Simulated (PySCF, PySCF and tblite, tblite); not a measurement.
# C₄H₁₁NOSi: a path driven as rotation about a bond, and NMR exchange, part 2 of 2

PySCF and tblite. Atoms count from 0.

## Step 9: Shieldings, end: PBE0/pcSseg-1

The job: settings as JSON, then the geometry in Å.

```
{"job": {"kind": "nmr", "xc": "PBE0", "basis": "pcSseg-1", "pop": false}, "charge": 0, "multiplicity": 1}
C      1.142811     0.937397    -0.855249
C      0.426333     0.062424    -0.147130
O      0.931456    -1.080495     0.416808
C      2.296288    -1.355987     0.242372
N     -0.926582     0.196788     0.110872
C     -1.530824    -0.864966     0.889124
Si    -1.840184     1.553665    -0.461662
H      2.190707     0.808921    -1.039061
H      0.685658     1.811836    -1.271479
H      2.475954    -2.295262     0.764071
H      2.923234    -0.571462     0.678334
H      2.550231    -1.473238    -0.816087
H     -2.587339    -0.654124     1.024391
H     -1.056221    -0.944194     1.869661
H     -1.422869    -1.825993     0.381422
H     -1.830953     1.598296    -1.927193
H     -3.198245     1.324726     0.026692
H     -1.305896     2.801389     0.092676
```

What it wrote:

```text
coarse grid: 14936 points
cycle   1  E = -577.8583716021  dE =  8.340e-01  |g| = 5.802e-01  |ddm| = 3.696e+00
cycle   2  E = -577.8252793219  dE =  3.309e-02  |g| = 7.221e-01  |ddm| = 9.637e-01
cycle   3  E = -577.9276363543  dE = -1.024e-01  |g| = 7.824e-02  |ddm| = 5.292e-01
cycle   4  E = -577.9285103808  dE = -8.740e-04  |g| = 3.688e-02  |ddm| = 7.523e-02
cycle   5  E = -577.9287941562  dE = -2.838e-04  |g| = 7.900e-03  |ddm| = 3.455e-02
cycle   6  E = -577.9288052178  dE = -1.106e-05  |g| = 3.101e-03  |ddm| = 7.895e-03
cycle   7  E = -577.9288074033  dE = -2.185e-06  |g| = 6.139e-04  |ddm| = 2.908e-03
final grid: 138056 points
cycle   8  E = -577.9790597046  dE = -3.507e-05  |g| = 1.092e-02  |ddm| = 2.848e-02
cycle   9  E = -577.9790385756  dE =  2.113e-05  |g| = 1.542e-02  |ddm| = 1.747e-02
cycle  10  E = -577.9790834303  dE = -4.485e-05  |g| = 1.701e-03  |ddm| = 1.030e-02
cycle  11  E = -577.9790840436  dE = -6.132e-07  |g| = 1.533e-04  |ddm| = 1.355e-03
cycle  12  E = -577.9790840462  dE = -2.623e-09  |g| = 1.106e-04  |ddm| = 2.266e-04
cycle  13  E = -577.9790840489  dE = -2.741e-09  |g| = 3.139e-05  |ddm| = 1.094e-04
cycle  14  E = -577.9790840491  dE = -2.158e-10  |g| = 6.605e-06  |ddm| = 3.154e-05
converged SCF energy = -577.9790840491

GIAO shielding tensors (ppm)
atom      isotropic    diamagn.    paramagn.     s11        s22        s33       span
  0 C      129.878     258.992    -129.114     75.225    140.144    174.264     99.040
  1 C       17.444     250.235    -232.791    -79.794     42.127     89.999    169.793
  2 O      221.047     402.655    -181.608    116.075    265.222    281.845    165.771
  3 C      130.891     243.539    -112.649    100.789    111.623    180.260     79.471
  4 N      210.001     332.798    -122.797    152.909    192.539    284.555    131.646
  5 C      150.068     243.583     -93.516    133.051    136.509    180.643     47.592
  6 Si     399.013     881.688    -482.675    344.035    375.707    477.297    133.262
  7 H       28.739      32.886      -4.146     25.050     28.029     33.140      8.090
  8 H       28.802      34.034      -5.232     25.006     28.486     32.913      7.907
  9 H       27.641      28.281      -0.640     23.273     25.936     33.713     10.440
 10 H       28.120      29.227      -1.108     24.867     25.395     34.097      9.230
 11 H       28.116      29.223      -1.107     24.870     25.392     34.087      9.217
 12 H       29.253      30.513      -1.260     23.950     29.076     34.734     10.785
 13 H       28.604      30.330      -1.726     24.117     26.647     35.047     10.930
 14 H       28.621      30.317      -1.696     24.152     26.645     35.067     10.915
 15 H       26.943      30.189      -3.246     23.745     24.783     32.301      8.556
 16 H       27.280      30.386      -3.106     23.537     26.621     31.681      8.144
 17 H       26.945      30.196      -3.252     23.757     24.805     32.273      8.516
```

Run time: 22 s. Hardware: 1 thread of Arm Neoverse V1, shared host; peak memory 0.89 GiB.

In short: HOMO -5.66 eV, LUMO 0.79 eV; dipole 1.11 D.

## Step 10: Single-point energy: PBE0/pcSseg-1

The job: settings as JSON, then the geometry in Å.

```
{"job": {"kind": "sp", "xc": "PBE0", "basis": "pcSseg-1", "pop": false}, "charge": 0, "multiplicity": 1}
C      1.165736     0.176643    -1.585500
C      0.423316     0.020635    -0.497167
O      0.860532    -0.345676     0.741841
C      2.227366    -0.632872     0.900737
N     -0.968990     0.222215    -0.486522
C     -1.370280     1.599156    -0.323107
Si    -2.029689    -1.055187    -0.931439
H      2.229924     0.038841    -1.606380
H      0.693413     0.461860    -2.506213
H      2.353513    -0.928770     1.940932
H      2.846316     0.246376     0.693904
H      2.538909    -1.452983     0.246066
H     -2.451282     1.646559    -0.218923
H     -1.073907     2.209051    -1.184349
H     -0.909944     2.022052     0.573787
H     -3.307306    -0.751624    -0.286435
H     -2.236949    -1.154234    -2.387962
H     -1.415670    -2.289523    -0.450355
```

What it wrote:

```text
coarse grid: 14936 points
cycle   1  E = -577.8537377617  dE =  8.009e-01  |g| = 5.795e-01  |ddm| = 3.678e+00
cycle   2  E = -577.8173426672  dE =  3.640e-02  |g| = 7.441e-01  |ddm| = 1.030e+00
cycle   3  E = -577.9211502973  dE = -1.038e-01  |g| = 9.121e-02  |ddm| = 5.901e-01
cycle   4  E = -577.9222839652  dE = -1.134e-03  |g| = 4.532e-02  |ddm| = 8.686e-02
cycle   5  E = -577.9227206581  dE = -4.367e-04  |g| = 1.216e-02  |ddm| = 4.351e-02
cycle   6  E = -577.9227530500  dE = -3.239e-05  |g| = 3.676e-03  |ddm| = 1.364e-02
cycle   7  E = -577.9227562280  dE = -3.178e-06  |g| = 9.375e-04  |ddm| = 4.012e-03
final grid: 138056 points
cycle   8  E = -577.9732892447  dE = -3.467e-05  |g| = 1.241e-02  |ddm| = 2.837e-02
cycle   9  E = -577.9732545121  dE =  3.473e-05  |g| = 1.864e-02  |ddm| = 2.051e-02
cycle  10  E = -577.9733187044  dE = -6.419e-05  |g| = 1.831e-03  |ddm| = 1.298e-02
cycle  11  E = -577.9733194512  dE = -7.468e-07  |g| = 3.027e-04  |ddm| = 1.761e-03
cycle  12  E = -577.9733194655  dE = -1.423e-08  |g| = 1.834e-04  |ddm| = 3.939e-04
cycle  13  E = -577.9733194732  dE = -7.751e-09  |g| = 2.963e-05  |ddm| = 1.594e-04
cycle  14  E = -577.9733194734  dE = -1.827e-10  |g| = 6.646e-06  |ddm| = 3.699e-05
converged SCF energy = -577.9733194734
```

Run time: 11 s. Hardware: 1 thread of Arm Neoverse V1, shared host; peak memory 0.64 GiB.

Key values: HOMO -6.55 eV, LUMO 0.67 eV; dipole 1.20 D.

## Step 11: Kinetics and line shapes

The job: settings as JSON, then the geometry in Å.

```
{"job": {"smiles": "C=C(OC)N(C)[SiH3]", "charge": 0, "mult": 1, "motion": "rotation", "what": "enamine", "atoms": [1, 4], "drives": [{"terms": [["t", [0, 1, 4, 5], 0.25], ["t", [0, 1, 4, 6], 0.25], ["t", [2, 1, 4, 5], 0.25], ["t", [2, 1, 4, 6], 0.25]], "by": 180, "n": 12}], "flip": [1, 4], "study": "path", "level": {"kind": "nmr", "xc": "PBE0", "basis": "pcSseg-1"}, "fields": [90, 300, 800], "first": 4, "seed": 359, "kind": "path"}, "charge": 0, "multiplicity": 1}
C      0.884889    -1.104446    -1.171606
C      0.346129    -0.280790    -0.273128
O      1.033167     0.405560     0.696457
C      2.426033     0.258666     0.780910
N     -0.979009     0.046324    -0.132231
C     -1.930831    -0.543216    -1.033915
Si    -1.337904     1.161366     1.152149
H      1.938247    -1.302135    -1.205367
H      0.281885    -1.605706    -1.900966
H      2.744034     0.892839     1.607083
H      2.917879     0.586063    -0.140879
H      2.705490    -0.779195     0.989640
H     -2.924493    -0.183249    -0.782069
H     -1.920673    -1.634435    -0.954280
H     -1.708813    -0.269840    -2.069895
H     -2.793529     1.309025     1.049366
H     -0.994433     0.594766     2.455152
H     -0.696828     2.454719     0.921922
```

What it wrote:

```text
stationary points (kcal/mol above the start)
  n  kind          group   xTB      DFT    lowest mode
  0  minimum      Cs       0.00     0.00      54.2
  1  saddle       C1       6.97     7.19     -50.5
  2  saddle       C1       8.46     7.90     -65.7
  3  minimum      Cs       4.29     4.23      14.8

GFN2-xTB energies: T/K, barrier G, reaction G (kcal/mol), k forward, k back (1/s)
 150.00     6.56     4.03    1.8e+03   1.34e+09
 200.00     6.60     3.98   5.44e+05   1.21e+10
 250.00     6.66     3.92   1.77e+07   4.79e+10
 298.15     6.73     3.87   1.74e+08    1.2e+11
 350.00     6.80     3.81   1.03e+09   2.47e+11
 400.00     6.89     3.75   3.75e+09   4.21e+11
 500.00     7.07     3.63   2.34e+10   9.04e+11

PBE0/pcSseg-1 + D3(BJ) energies: T/K, barrier G, reaction G (kcal/mol), k forward, k back (1/s)
 150.00     6.77     3.97   1.16e+03   7.08e+08
 200.00     6.82     3.92   4.47e+05   8.58e+09
 250.00     6.88     3.87   1.65e+07   3.96e+10
 298.15     6.94     3.81   1.73e+08   1.08e+11
 350.00     7.02     3.75   1.06e+09   2.34e+11
 400.00     7.10     3.69   3.95e+09   4.11e+11
 500.00     7.29     3.57    2.5e+10   9.09e+11
```

Barriers by level (kcal/mol; entropies in cal/(mol K)). Zero-point and thermal terms come from xTB in every row. ΔG‡ leaves symmetry out; the rate counts equivalent paths (a factor of 2) and all 2 saddles; effective ΔG‡, where given, is the barrier that would give that rate by Eyring's equation alone:

| level | ΔE‡ | with zero-point | ΔH‡ | ΔS‡ | ΔG‡ (298 K) | ΔE of reaction | k at 298 K (1/s) | effective ΔG‡ |
| --- | --- | --- | --- | --- | --- | --- | --- | --- |
| GFN2-xTB | 6.97 | 6.45 | 6.07 | -2.2 | 6.73 | 4.29 | 1.7e+08 | 6.21 |
| PBE0/pcSseg-1 + D3(BJ) | 7.19 | 6.67 | 6.28 | -2.2 | 6.94 | 4.23 | 1.7e+08 | 6.21 |

Sites that the driver pairs across this motion, and where their lines would merge (no couplings; faster rotations or exchange between molecules can average them sooner):

| nucleus | sites: shielding (ppm) | proton frequency (MHz) | spread (Hz) | coalescence (K) | lines at 298 K |
| --- | --- | --- | --- | --- | --- |
| ²⁹Si | Si6: 404.3; Si6 (end): 399.0 | 800 | 845 | not given | – |
| ¹⁵N | N4: 201.3; N4 (end): 210.0 | 800 | 707 | not given | – |
| ¹³C | C0: 132.9; C0 (end): 129.9 | 800 | 611 | not given | – |
| ¹³C | C5: 151.4; C5 (end): 150.1 | 800 | 258 | not given | – |
| ¹⁷O | O2: 222.6; O2 (end): 221.0 | 800 | 163 | not given | – |
| ¹³C | C3: 131.6; C3 (end): 130.9 | 800 | 142 | not given | – |
| ¹H | H12, H13, H14: 28.94; H12, H13, H14 (end): 28.83 | 800 | 94 | not given | – |
| ¹H | H15, H16, H17: 27.13; H15, H16, H17 (end): 27.06 | 800 | 56 | not given | – |

A dash: the driver gave no coalescence for this row (it judged the minor form too scarce).

Rows that set an atom against itself at the end compare its shielding in the two forms.

Lines of quadrupolar nuclei are broad, so their coalescence could hardly be seen.

## Step 12: What came out

What follows sums up all 2 parts.

| quantity | value |
| --- | --- |
| barrier (PBE0/pcSseg-1 + D3(BJ)) | ΔE‡ 7.2, ΔG‡(298 K) 6.9 kcal/mol |
| barrier (GFN2-xTB) | ΔE‡ 7.0 kcal/mol |
| rate at 298 K | 1.7e+08 s⁻¹ |
| end of the path | 4.2 kcal/mol from the start |

In words: DFT puts the top 7.2 kcal/mol above the start (xTB: 7.0); the rate from the DFT barrier is 1.7e+08 s⁻¹ at 298 K. An error of 1.4 kcal/mol changes that rate tenfold.
